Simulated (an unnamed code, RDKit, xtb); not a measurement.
**C5H4BrClO: ranking a sample of isomers**

Which of a sample of isomers of C5H4BrClO is the most stable in the gas at 298.15 K, and what are its properties? The sample is small against all isomers, and the most stable one of this formula need not be in it.

The funnel: GFN2-xTB relaxations, single points with a density functional, relaxations at B3LYP-D3(BJ)/def2-SVP, harmonic vibrations (at GFN2-xTB), and a last energy at a higher level. All values are calculated.

**1. Candidates**

Isomers were taken from a list of plausible structures; this is a sample, not all of them. That gives 9 candidates.

```
label                           SMILES     spin
 c012              C=C/C(Cl)=C(/Br)C=O  singlet
 c017               C#C/C(Br)=C(/Cl)OC  singlet
 c032  O=C1C[C@@]2(Br)[C@H](Cl)[C@H]12  singlet
 c171              C[C@](Cl)(Br)C#CC=O  singlet
 c292                 Cl/C=C1/COC=C1Br  singlet
 c547            CC(=O)C1=C[C@]1(Cl)Br  singlet
 c661              C=CC(=O)/C=C(/Cl)Br  singlet
 c913              O=C(/C=C/Cl)/C=C/Br  singlet
 c992        C#C[C@@H](C=O)[C@H](Cl)Br  singlet
```

Candidates are built by distance geometry, with a force field where one applies, in up to four conformers (letters a to d).

Q: Predict the outcome of this search (final energies at CCSD(T)/def2-SVP + MP2/def2-TZVPP - MP2/def2-SVP).

| quantity | value |
| --- | --- |
| lowest structure found | O=C(/C=C/Cl)/C=C/Br, singlet |
| next finalist | C=C/C(Cl)=C(/Br)C=O, singlet, 3.4 kcal/mol higher in G |
| share at equilibrium, among the finalists | 99.7 % |

The lowest structure found is `O=C(/C=C/Cl)/C=C/Br`. The margin of 3.4 kcal/mol over the next finalist is beyond the usual error of the last level; it says nothing of structures that weren't ranked. r2SCAN-D4/def2-SVP, B3LYP-D3(BJ)/def2-SVP, HF/def2-SVP and MP2/def2-SVP already put its bonding pattern lowest among the structures in one piece; GFN2-xTB and HF/STO-3G favour the singlet Cl/C=C1/COC=C1Br. 2 minima inside the window were never screened. Lowest found is not proven lowest: the search is finite, and each finalist counts with one conformer. Only 9 drawn patterns were tried, so whole families of isomers are missing, and the result ranks this sample alone.

Hardware: 4 threads of Intel Xeon Platinum 8488C (Sapphire Rapids). The hosts were shared with other jobs. One program was a development build of the unnamed code.
